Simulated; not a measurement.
# As: one candidate of a structure search, part 3 of 4

Where does this trial cell of As go when cell and atoms are let free?

DFT PBE, scalar-relativistic, plane waves, PAW. The steps go on from the part before.

### 4 Full relaxation

The end of the coarse run is made exact in the group found at a tolerance of 0.06 Å and reduced to its primitive cell.

Contents of input.yaml:

```yaml
crystal:
  lattice:
    - [2.6458966445, 0.0, 0.0]
    - [0.0, 4.540237734, 0.0]
    - [0.0, 0.0, 3.3952183276]
  atoms:
    - { symbol: As, position: [0.0, 0.0, 0.7269868144] }
    - { symbol: As, position: [0.5, 0.5, 0.2730131856] }
basis:
  ecutwfc: 420
kpoints:
  mp_grid: { grid: [20, 12, 16] }
hamiltonian:
  xc: pbe
scf:
  occupations: { method: gaussian, width: 0.1 }
output:
  forces: true
  stress: true
  eigenvalues: true
  write_density: true
  write_potential: true
  elf: true
  volumetric_format: npy
relax:
  adjacent_minimum: "off"
  f_tol: 0.01
  max_steps: 80
  cell: { stress_tol: 0.05 }
```

The run is started by

```bash
$ dft run input.yaml --threads 1 --pin off --max-ram 2560MiB --backend cpu --events-out ev --progress --plain --runs-dir out
```

The log of the run:

```text
Warning: RAYON_NUM_THREADS=1 ignored (pool sized by the plan → 1); use --threads N
Engine: dft, aarch64-unknown-linux-gnu
Pseudopotentials: kind: paw
Pseudopotential: As, paw, valence charge 15, recommended cutoff 420 eV (normal), As.paw
Functional definition: PBE
  parameter kappa = 0.804
  parameter beta = 0.06672455060314922
  exchange = pbe_x(kappa = kappa, mu = beta*pi^2/3)
  correlation = pbe_c(beta = beta)
Crystal: 2 atoms, lattice volume = 40.787 Å³
Basis set: ecut = 420 eV, 813 PW (Γ), exchange–correlation on 36×64×48 points (8 copies of the dense FFT grid, shifted against one another)
Bands: 19, of which v1, the nominal top of the filled ones, is band 15 counted from 1 (14 counted from 0)
Symmetry: 8 space group operations
Space group: Pmmn (ITA 59), of the structure as read, at distance tolerance 3.4e-5 Å
k-points: 693 of 3840
Non-local potential: As, projectors of the file, l = 0: 2, l = 1: 2, l = 2: 3, l = 3: 1
PAW form: soft (Blöchl's): semilocal exchange-correlation on the pseudo side does not see the compensation charge
PAW one-centre angular grid: As, 590 points (default); XC on 64 Gauss nodes
Initial density: superposition of atomic densities (neutral atoms: chi_scale 0, normalization atom), corrected by the library's trained network
Initial wavefunctions: pseudopotential atomic-orbital guess
Functional: x = pbe(κ = 0.804, μ = 0.2195149727645171), c = pbe(β = 0.06672455060314922)
SCF iter   1: F=—  HF=-9711.124895 eV  |F-HF|=—  |Δ(HF+E_count)|=         —  Δρ=1.40e-3  dr2=4.41e-4  ethr=1.77e-3  ⟨swp⟩=5.3  Hψ=57936  notcnv=0
preconditioner: auto → Kerker (q_TF=auto, 2.592 Å⁻¹)  [metal: Δε(μ)=0.000 eV  Ē_g=9.921 eV  σ=0.100 eV  W_gap=0.00  n_scr=10 (ndim 8)  ℏωp=18.4 eV  f_vac=0.000  D(μ)=1.29/eV (n_scr^D=10)]
SCF iter   2: F=—  HF=-9711.124814 eV  |F-HF|=—  |Δ(HF+E_count)|=   8.13e-5  Δρ=8.35e-4  dr2=1.67e-4  ethr=1.47e-6  ⟨swp⟩=2.7  Hψ=29852  notcnv=0
SCF iter   3: F=—  HF=-9711.124969 eV  |F-HF|=—  |Δ(HF+E_count)|=   1.55e-4  Δρ=2.33e-4  dr2=1.71e-5  ethr=5.57e-7  ⟨swp⟩=2.0  Hψ=23396  notcnv=0
SCF iter   4: F=—  HF=-9711.124966 eV  |F-HF|=—  |Δ(HF+E_count)|=   3.05e-6  Δρ=7.35e-5  dr2=1.60e-6  ethr=5.69e-8  ⟨swp⟩=2.0  Hψ=23407  notcnv=0
SCF iter   5: F=—  HF=-9711.124967 eV  |F-HF|=—  |Δ(HF+E_count)|=   4.90e-7  Δρ=2.15e-5  dr2=1.62e-7  ethr=5.33e-9  ⟨swp⟩=2.0  Hψ=23408  notcnv=0
SCF iter   6: F=-9711.124967 eV  HF=-9711.124967 eV  |F-HF|=8.93e-9  |Δ(HF+E_count)|=   7.06e-9  Δρ=5.73e-6  dr2=1.41e-8  ethr=3.33e-10  ⟨swp⟩=8.2  Hψ=84147  notcnv=0
SCF 1 converged in 6 iterations: F = -9711.124967 eV  dr2 = 1.41e-8
relax step   1: F+E_penalty+E_count = -9711.12496657 eV  Δ(F+E_penalty+E_count) = +0.000e0 eV  max|allowed force component| = 2.705e-2 eV/Å  Δτ_max = 0.0000 Å  P = -0.620 GPa  Ω = 40.787 Å³  (6 SCF iters, dr2 threshold 1.00e-7 eV, accepted)
Crystal: 2 atoms, lattice volume = 38.917 Å³
Basis set: ecut = 420 eV, 769 PW (Γ), exchange–correlation on 36×64×48 points (8 copies of the dense FFT grid, shifted against one another)
Initial density: handed on by an earlier stage of this run
Initial wavefunctions: those handed on with the density
iter 1 solved again at ethr=3.61e-6 eV; its pass at ethr=3.10e-3 eV (dr2=1.08e-3 eV) is discarded
SCF iter   1: F=—  HF=-9711.187667 eV  |F-HF|=—  |Δ(HF+E_count)|=         —  Δρ=1.97e-3  dr2=1.27e-3  ethr=3.61e-6  ⟨swp⟩=2.0  Hψ=86443  notcnv=0
preconditioner: auto → Kerker (q_TF=auto, 2.612 Å⁻¹)  [metal: Δε(μ)=0.003 eV  Ē_g=10.093 eV  σ=0.100 eV  W_gap=0.01  n_scr=10 (ndim 8)  ℏωp=18.8 eV  f_vac=0.000  D(μ)=1.06/eV (n_scr^D=4)]
SCF iter   2: F=—  HF=-9711.187531 eV  |F-HF|=—  |Δ(HF+E_count)|=   1.37e-4  Δρ=1.27e-3  dr2=5.46e-4  ethr=3.61e-6  ⟨swp⟩=1.0  Hψ=13167  notcnv=0
SCF iter   3: F=—  HF=-9711.187445 eV  |F-HF|=—  |Δ(HF+E_count)|=   8.60e-5  Δρ=1.27e-4  dr2=4.43e-6  ethr=1.82e-6  ⟨swp⟩=2.0  Hψ=16507  notcnv=0
SCF iter   4: F=—  HF=-9711.187442 eV  |F-HF|=—  |Δ(HF+E_count)|=   3.00e-6  Δρ=8.05e-5  dr2=1.73e-6  ethr=1.48e-8  ⟨swp⟩=2.0  Hψ=23640  notcnv=0
SCF iter   5: F=-9711.187442 eV  HF=-9711.187442 eV  |F-HF|=3.05e-8  |Δ(HF+E_count)|=   6.82e-7  Δρ=2.08e-5  dr2=1.84e-7  ethr=6.67e-10  ⟨swp⟩=6.1  Hψ=91987  notcnv=0
SCF 2 converged in 5 iterations: F = -9711.187442 eV  dr2 = 1.84e-7
relax step   2: F+E_penalty+E_count = -9711.18744235 eV  Δ(F+E_penalty+E_count) = -6.248e-2 eV  max|allowed force component| = 8.522e-3 eV/Å  Δτ_max = 0.0022 Å  P = +1.782 GPa  Ω = 38.917 Å³  energy of the carried Pulay correction = +2.939e-4 eV  (5 SCF iters, dr2 threshold 2.00e-7 eV, accepted)
Crystal: 2 atoms, lattice volume = 39.731 Å³
Basis set: ecut = 420 eV, 779 PW (Γ), exchange–correlation on 36×64×48 points (8 copies of the dense FFT grid, shifted against one another)
iter 1 solved again at ethr=8.51e-6 eV; its pass at ethr=3.10e-3 eV (dr2=2.55e-3 eV) is discarded
SCF iter   1: F=—  HF=-9711.255462 eV  |F-HF|=—  |Δ(HF+E_count)|=         —  Δρ=2.86e-3  dr2=2.68e-3  ethr=8.51e-6  ⟨swp⟩=2.4  Hψ=98318  notcnv=0
preconditioner: auto → Kerker (q_TF=auto, 2.603 Å⁻¹)  [metal: Δε(μ)=0.008 eV  Ē_g=9.921 eV  σ=0.100 eV  W_gap=0.05  n_scr=10 (ndim 8)  ℏωp=18.6 eV  f_vac=0.000  D(μ)=1.06/eV (n_scr^D=4)]
SCF iter   2: F=—  HF=-9711.255260 eV  |F-HF|=—  |Δ(HF+E_count)|=   2.02e-4  Δρ=1.84e-3  dr2=1.14e-3  ethr=8.51e-6  ⟨swp⟩=1.0  Hψ=13167  notcnv=0
SCF iter   3: F=—  HF=-9711.255145 eV  |F-HF|=—  |Δ(HF+E_count)|=   1.16e-4  Δρ=1.72e-4  dr2=6.92e-6  ethr=3.82e-6  ⟨swp⟩=2.0  Hψ=16597  notcnv=0
SCF iter   4: F=—  HF=-9711.255134 eV  |F-HF|=—  |Δ(HF+E_count)|=   1.02e-5  Δρ=1.08e-4  dr2=2.83e-6  ethr=2.31e-8  ⟨swp⟩=2.2  Hψ=24827  notcnv=0
SCF iter   5: F=—  HF=-9711.255135 eV  |F-HF|=—  |Δ(HF+E_count)|=   8.33e-7  Δρ=2.75e-5  dr2=2.28e-7  ethr=9.43e-9  ⟨swp⟩=3.0  Hψ=23678  notcnv=0
SCF iter   6: F=-9711.255135 eV  HF=-9711.255135 eV  |F-HF|=1.94e-9  |Δ(HF+E_count)|=   8.78e-8  Δρ=5.43e-6  dr2=9.52e-9  ethr=6.67e-10  ⟨swp⟩=9.6  Hψ=104162  notcnv=0
SCF 3 converged in 6 iterations: F = -9711.255135 eV  dr2 = 9.52e-9
relax step   3: F+E_penalty+E_count = -9711.25513531 eV  Δ(F+E_penalty+E_count) = -6.769e-2 eV  max|allowed force component| = 2.978e-2 eV/Å  Δτ_max = 0.0074 Å  P = -0.566 GPa  Ω = 39.731 Å³  energy of the carried Pulay correction = +1.643e-4 eV  (6 SCF iters, dr2 threshold 2.00e-7 eV, accepted)
[... from here on, the SCF cycles and remarks between the steps are left out ...]
relax step   4: F+E_penalty+E_count = -9711.30566325 eV  Δ(F+E_penalty+E_count) = -5.053e-2 eV  max|allowed force component| = 6.306e-3 eV/Å  Δτ_max = 0.0124 Å  P = +1.257 GPa  Ω = 38.773 Å³  energy of the carried Pulay correction = +3.171e-4 eV  (6 SCF iters, dr2 threshold 2.00e-7 eV, accepted)
relax step   5: F+E_penalty+E_count = -9711.35614028 eV  Δ(F+E_penalty+E_count) = -5.048e-2 eV  max|allowed force component| = 1.744e-1 eV/Å  Δτ_max = 0.0121 Å  P = +0.824 GPa  Ω = 38.884 Å³  energy of the carried Pulay correction = +2.992e-4 eV  (5 SCF iters, dr2 threshold 2.00e-7 eV, accepted)
relax step   6: F+E_penalty+E_count = -9711.41734336 eV  Δ(F+E_penalty+E_count) = -6.120e-2 eV  max|allowed force component| = 2.694e-1 eV/Å  Δτ_max = 0.1621 Å  P = +6.039 GPa  Ω = 39.288 Å³  energy of the carried Pulay correction = +2.344e-4 eV  (7 SCF iters, dr2 threshold 2.00e-7 eV, accepted)
relax step   7: F+E_penalty+E_count = -9711.49163282 eV  Δ(F+E_penalty+E_count) = -7.429e-2 eV  max|allowed force component| = 1.161e-1 eV/Å  Δτ_max = 0.0138 Å  P = +1.979 GPa  Ω = 41.302 Å³  energy of the carried Pulay correction = -7.859e-5 eV  (6 SCF iters, dr2 threshold 2.00e-7 eV, accepted)
relax step   8: F+E_penalty+E_count = -9711.47611060 eV  Δ(F+E_penalty+E_count) = +1.552e-2 eV  max|allowed force component| = 5.492e-1 eV/Å  Δτ_max = 0.0969 Å  P = +1.178 GPa  Ω = 43.852 Å³  energy of the carried Pulay correction = -4.536e-4 eV  (6 SCF iters, dr2 threshold 2.00e-7 eV, rejected (line search))
relax step   9: F+E_penalty+E_count = -9711.50225693 eV  Δ(F+E_penalty+E_count) = -1.062e-2 eV  max|allowed force component| = 5.496e-2 eV/Å  Δτ_max = 0.0402 Å  P = -0.930 GPa  Ω = 43.725 Å³  energy of the carried Pulay correction = -4.355e-4 eV  (10 SCF iters, accepted)
relax step  10: F+E_penalty+E_count = -9711.51216678 eV  Δ(F+E_penalty+E_count) = -9.910e-3 eV  max|allowed force component| = 6.435e-2 eV/Å  Δτ_max = 0.0013 Å  P = -0.307 GPa  Ω = 43.409 Å³  energy of the carried Pulay correction = -3.902e-4 eV  (6 SCF iters, dr2 threshold 2.00e-7 eV, accepted)
relax step  11: F+E_penalty+E_count = -9711.51299911 eV  Δ(F+E_penalty+E_count) = -8.323e-4 eV  max|allowed force component| = 2.481e-3 eV/Å  Δτ_max = 0.0057 Å  P = -0.092 GPa  Ω = 43.379 Å³  energy of the carried Pulay correction = -3.858e-4 eV  (4 SCF iters, dr2 threshold 2.00e-7 eV, accepted)
relax step  12: F+E_penalty+E_count = -9711.51308412 eV  Δ(F+E_penalty+E_count) = -8.501e-5 eV  max|allowed force component| = 7.213e-3 eV/Å  Δτ_max = 0.0010 Å  P = -0.068 GPa  Ω = 43.310 Å³  energy of the carried Pulay correction = -3.758e-4 eV  (3 SCF iters, dr2 threshold 1.19e-7 eV, accepted)
relax step  13: F+E_penalty+E_count = -9711.51309918 eV  Δ(F+E_penalty+E_count) = -1.506e-5 eV  max|allowed force component| = 3.929e-4 eV/Å  Δτ_max = 0.0003 Å  P = -0.001 GPa  Ω = 43.280 Å³  energy of the carried Pulay correction = -3.715e-4 eV  (3 SCF iters, dr2 threshold 2.55e-8 eV, accepted)
relax step  14: F+E_penalty+E_count = -9711.56284971 eV  Δ(F+E_penalty+E_count) = -4.975e-2 eV  max|allowed force component| = 2.434e-3 eV/Å  Δτ_max = 0.0000 Å  P = +1.672 GPa  Ω = 43.280 Å³  stress off target by 3.35e0 GPa  SCF on the basis re-selected at this cell (its energy is not comparable with the rows above)  (8 SCF iters)
relax step  15: F+E_penalty+E_count = -9711.58005907 eV  Δ(F+E_penalty+E_count) = -1.721e-2 eV  max|allowed force component| = 1.530e-2 eV/Å  Δτ_max = 0.0158 Å  P = +0.324 GPa  Ω = 44.710 Å³  energy of the carried Pulay correction = -2.452e-4 eV  (5 SCF iters, dr2 threshold 2.00e-7 eV, accepted)
relax step  16: F+E_penalty+E_count = -9711.58260467 eV  Δ(F+E_penalty+E_count) = -2.546e-3 eV  max|allowed force component| = 3.140e-2 eV/Å  Δτ_max = 0.0107 Å  P = +0.161 GPa  Ω = 45.477 Å³  energy of the carried Pulay correction = -4.098e-4 eV  (5 SCF iters, dr2 threshold 2.00e-7 eV, accepted)
relax step  17: F+E_penalty+E_count = -9711.58236028 eV  Δ(F+E_penalty+E_count) = +2.444e-4 eV  max|allowed force component| = 5.477e-2 eV/Å  Δτ_max = 0.0050 Å  P = +0.158 GPa  Ω = 45.576 Å³  energy of the carried Pulay correction = -4.334e-4 eV  (5 SCF iters, dr2 threshold 2.00e-7 eV, rejected (line search))
relax step  18: F+E_penalty+E_count = -9711.58299626 eV  Δ(F+E_penalty+E_count) = -3.916e-4 eV  max|allowed force component| = 1.684e-3 eV/Å  Δτ_max = 0.0004 Å  P = +0.059 GPa  Ω = 45.647 Å³  energy of the carried Pulay correction = -4.499e-4 eV  (8 SCF iters, accepted)
relax step  19: F+E_penalty+E_count = -9711.58305984 eV  Δ(F+E_penalty+E_count) = -6.358e-5 eV  max|allowed force component| = 5.813e-4 eV/Å  Δτ_max = 0.0018 Å  P = +0.008 GPa  Ω = 45.849 Å³  energy of the carried Pulay correction = -4.994e-4 eV  (4 SCF iters, dr2 threshold 5.40e-8 eV, accepted)
Basis set: ecut = 420 eV, 901 PW (Γ), exchange–correlation on 48×48×60 points (8 copies of the dense FFT grid, shifted against one another)
iter 1 solved again at ethr=2.86e-8 eV; its pass at ethr=3.10e-3 eV (dr2=8.58e-6 eV) is discarded
SCF iter   1: F=—  HF=-9711.583515 eV  |F-HF|=—  |Δ(HF+E_count)|=         —  Δρ=7.20e-5  dr2=3.33e-7  ethr=2.86e-8  ⟨swp⟩=2.9  Hψ=89064  notcnv=0
SCF iter   2: F=—  HF=-9711.583539 eV  |F-HF|=—  |Δ(HF+E_count)|=   2.39e-5  Δρ=4.15e-5  dr2=1.97e-7  ethr=1.11e-9  ⟨swp⟩=2.0  Hψ=23508  notcnv=0
SCF iter   3: F=—  HF=-9711.583542 eV  |F-HF|=—  |Δ(HF+E_count)|=   3.32e-6  Δρ=1.60e-5  dr2=4.60e-8  ethr=6.58e-10  ⟨swp⟩=2.0  Hψ=16192  notcnv=0
SCF iter   4: F=—  HF=-9711.583543 eV  |F-HF|=—  |Δ(HF+E_count)|=   3.67e-7  Δρ=2.49e-6  dr2=3.21e-9  ethr=1.53e-10  ⟨swp⟩=2.1  Hψ=17215  notcnv=0
SCF iter   5: F=—  HF=-9711.583543 eV  |F-HF|=—  |Δ(HF+E_count)|=   8.58e-9  Δρ=5.61e-7  dr2=2.67e-10  ethr=1.07e-11  ⟨swp⟩=3.0  Hψ=23902  notcnv=0
SCF iter   6: F=-9711.583543 eV  HF=-9711.583543 eV  |F-HF|=1.82e-12  |Δ(HF+E_count)|=  9.09e-11  Δρ=1.32e-7  dr2=1.40e-11  ethr=1.00e-12  ⟨swp⟩=4.0  Hψ=55695  notcnv=0
SCF 20 converged in 6 iterations: F = -9711.583543 eV  dr2 = 1.40e-11
relax step  20: F+E_penalty+E_count = -9711.58354271 eV  Δ(F+E_penalty+E_count) = -4.829e-4 eV  max|allowed force component| = 6.279e-4 eV/Å  Δτ_max = 0.0000 Å  P = +0.000 GPa  Ω = 45.849 Å³  stress off target by 1.35e-2 GPa  SCF on the basis re-selected at this cell (its energy is not comparable with the rows above)  (6 SCF iters)
basis re-selected at this cell: Δ(F+E_penalty+E_count) = -4.829e-4 eV, ΔP = -0.008 GPa vs the last step (what re-selecting the basis moved, of the pressure what is left beyond the Pulay correction that the steps carried, after the strain that the cell walked since its last selection, with what the two solves' SCF thresholds leave and, on support functions, any second-order correction that the steps lacked; it is no measure of the basis error at this ecutwfc). The dense FFT grid was sized anew with the basis: this SCF ran on 24×24×30 points, the steps before it on 24×24×27, so part of this shift can come from that change (see relax.cell in the input reference). This SCF's stress stands 1.35e-2 GPa from its target on what of the cell is left free (relax.cell.stress_tol is 5.00e-2 GPa) and its largest allowed force component is 6.28e-4 eV/Å (relax.f_tol is 1.00e-2 eV/Å): within both
SCF converged after 6 iterations
Free energy (F): -9711.583543 eV
Harris-Foulkes:  -9711.583543 eV  (|F-HF|=1.82e-12)
Internal energy: -9711.579377 eV  (E = F + TS)
E sigma→0 (E₀):  -9711.581460 eV
Entropy (-TS):   -0.004165 eV (-2.083 meV/atom)
Fermi energy:    9.224439 eV
--- Per-component energies (eV) ---
  E_band       = -495.465460
  E_kinetic    = 203.779777
  E_local      = -3561.619486  (includes V_loc(G=0)·N_el)
  E_nonlocal   = -1341.702134
  E_hartree    = 1947.537407
  E_xc         = -157.840411
  E_vxc        = -157.567062  (∫ρ·V_xc dr)
  E_paw        = -3668.783870  (= ΣΔE_a)
  E_vpaw       = 466.568632  (= ΣTr[D̂ρ^β])
  E_aug_tail   = 0.000017  (compensation charges beyond the density's cutoff)
  E_ewald      = -3132.950676
  E_smearing   = -0.004165  (= −TS)
  E_closure    = -0.000000  (closes the sum)
  Σ components = -9711.583543   (vs F -9711.583543, Δ=0.00e0)
--- Forces (eV/Å), atoms counted from 1 ---
  atom   1  As     0.00000000     0.00000000    -0.00062794
  atom   2  As     0.00000000     0.00000000     0.00062794
  max |Σ_I F_I| component: 0.00e0 eV/Å
--- Stress (GPa, compression-positive) ---
       -0.011947       0.000000       0.000000
        0.000000      -0.000886       0.000000
        0.000000       0.000000       0.013471
  P = ⅓ Tr σ = 0.0002 GPa (0.002 kbar)
--- Band table (eV; the first three rows and the last of 693) ---
  k-point 0: bands = ["-26.5808", "-26.5691", "-26.5158", "-26.5147", "-26.5096", "-26.4963", "-26.4791", "-26.4738", "-26.4722", "-26.4721", "-5.1328", "2.3703", "7.3156", "7.6608", "7.7733", "9.9355", "13.9243", "15.1246", "15.1702"]
  k-point 1: bands = ["-26.5808", "-26.5691", "-26.5157", "-26.5146", "-26.5096", "-26.4962", "-26.4791", "-26.4738", "-26.4722", "-26.4722", "-5.1183", "2.2846", "7.3744", "7.6736", "7.7861", "9.9943", "13.9443", "15.0636", "15.1111"]
  k-point 2: bands = ["-26.5807", "-26.5690", "-26.5156", "-26.5145", "-26.5097", "-26.4962", "-26.4791", "-26.4740", "-26.4723", "-26.4721", "-5.0763", "2.0523", "7.5301", "7.7105", "7.8228", "10.1540", "14.0028", "14.8943", "14.9466"]
  k-point 692: bands = ["-26.5378", "-26.5378", "-26.5226", "-26.5226", "-26.5217", "-26.5217", "-26.4770", "-26.4770", "-26.4726", "-26.4726", "0.0012", "0.0012", "3.9024", "3.9024", "8.0470", "8.0470", "9.8158", "9.8158", "22.6439"]
--- Relaxed structure (18 steps of the walk, 16 accepted, 2 SCFs on fresh bases) ---
  F+E_penalty+E_count = -9711.58354271 eV   max|allowed force component| = 6.279e-4 eV/Å   (the final SCF, on the basis selected at the relaxed cell)
  cell:  # Å, volume = 45.8494 Å³
    - [3.342970542467194, 0.0, 0.0]
    - [0.0, 3.324769381214484, 0.0]
    - [0.0, 0.0, 4.12514627598545]
  atoms:
    - { symbol: As, position: [0.0, 0.0, 0.6453001923635365] }
    - { symbol: As, position: [0.5, 0.5, 0.35469980763646375] }
```

Wall time 21 min (1 thread of Arm Neoverse N1, shared host); peak memory 0.9 GiB.

Relaxation path:

```
step  energy from step 1 (eV/cell)  largest force component (eV/Å)  pressure (GPa)  volume (Å³)
   1                        0.0000                          0.0270           -0.62        40.79
   2                       -0.0625                          0.0085            1.78        38.92
   3                       -0.1302                          0.0298           -0.57        39.73
   4                       -0.1807                          0.0063            1.26        38.77
   5                       -0.2312                          0.1744            0.82        38.88
   6                       -0.2924                          0.2694            6.04        39.29
   7                       -0.3667                          0.1161            1.98        41.30
   8                       -0.3511                          0.5492            1.18        43.85
   9                       -0.3773                          0.0550           -0.93        43.72
  10                       -0.3872                          0.0644           -0.31        43.41
  11                       -0.3880                          0.0025           -0.09        43.38
  12                       -0.3881                          0.0072           -0.07        43.31
  13                       -0.3881                          0.0004            0.00        43.28
  14                       -0.4379                          0.0024            1.67        43.28
  15                       -0.4551                          0.0153            0.32        44.71
  16                       -0.4576                          0.0314            0.16        45.48
  17                       -0.4574                          0.0548            0.16        45.58
  18                       -0.4580                          0.0017            0.06        45.65
  19                       -0.4581                          0.0006            0.01        45.85
  20                       -0.4586                          0.0006            0.00        45.85
```

Step 1 is the start. Steps 14, 20 each repeat the geometry before them on a plane-wave basis chosen anew, so the energy can jump there without any move. Steps 8, 17 were tried and not accepted.

|  | before | after | change |
| --- | --- | --- | --- |
| a (Å) | 2.646 | 3.343 | +26.3 % |
| b (Å) | 4.540 | 3.325 | -26.8 % |
| c (Å) | 3.395 | 4.125 | +21.5 % |
| volume (Å³/atom) | 20.39 | 22.92 | +12.4 % |
| shortest distance (Å) | 2.646 | 2.645 | 0.0 % |
| space group (0.01 Å) | Pmmn | Pmmn | same |

The end holds layers, chains or molecules that no bond joins, and this functional has no dispersion term, so the space between them comes out too large.

Forces and stress were held to the start's 8 operations: a distortion of lower symmetry was not tested.

Density in a lattice plane of the grid's cell (edges 3.34 and 4.13 Å, at 0.000 of the third edge), which holds As.

Values in e/Å³, 12 rows by 10 columns:
```
 0.34  0.29  0.18  0.10  0.06  0.04  0.06  0.10  0.18  0.29
 1.33  0.90  0.43  0.19  0.09  0.06  0.09  0.19  0.43  0.90
 9.88  4.92  1.09  0.32  0.14  0.09  0.14  0.32  1.09  4.92
31.94 14.83  2.31  0.42  0.18  0.13  0.18  0.42  2.31 14.83
20.93  9.88  1.71  0.41  0.20  0.15  0.20  0.41  1.71  9.88
 3.82  2.08  0.68  0.32  0.19  0.15  0.19  0.32  0.68  2.08
 0.51  0.43  0.32  0.22  0.16  0.15  0.16  0.22  0.32  0.43
 0.19  0.18  0.16  0.14  0.13  0.12  0.13  0.14  0.16  0.18
 0.08  0.08  0.08  0.09  0.09  0.09  0.09  0.09  0.08  0.08
 0.05  0.05  0.05  0.06  0.06  0.06  0.06  0.06  0.05  0.05
 0.05  0.05  0.05  0.04  0.04  0.04  0.04  0.04  0.05  0.05
 0.12  0.10  0.08  0.05  0.04  0.04  0.04  0.05  0.08  0.10
```
Columns run along the first of these edges and rows up along the second, over one cell in 10 and 12 even steps from the bottom left corner. Atoms in the plane (fractional): As at (0.00, 0.65).

ELF in the same plane.

Ten even steps from ' ' (0.04) to '@' (0.81):
```
@@@@@@%%##++::..          ..::++##%%@@@@
@@@@@@@@%%##++::..      ..::++##%%@@@@@@
@@@@@@@@@@%%##==::      ::==##%%@@@@@@@@
%%%%%%@@%%%%##++::..  ..::++##%%%%@@%%%%
++++**##%%%%##++--..  ..--++##%%%%##**++
----==++######++--......--++######++==--
==::--==**##**++--......--++**##**==--::
--::--==**##**++--......--++**##**==--::
::--==++******==--......--==******++==--
++++********++==::......::==++********++
************==--::......::--==**********
********++++--::..........::--++++******
++++++++==--::::..........::::--==++++++
==------::::..................::::------
::::............          ............::
                                        
                                        
                                        
::::....                          ....::
##****==--..                  ..--==****
```
Columns run along the first of these edges and rows up along the second, over one cell in 20 and 20 even steps from the bottom left corner. Atoms in the plane (fractional): As at (0.00, 0.65).

Both are smooth fields of the valence electrons: close to the nuclei they are not physical.

Maxima of ELF outside the ion cores: 0.81 beside As, off the lines to its neighbours, 1.1 Å from As; 0.62 on the As–As line, 1.2 Å from As; 0.57 in the shell around As, 0.9 Å from As.

[end of part 3 of 4]
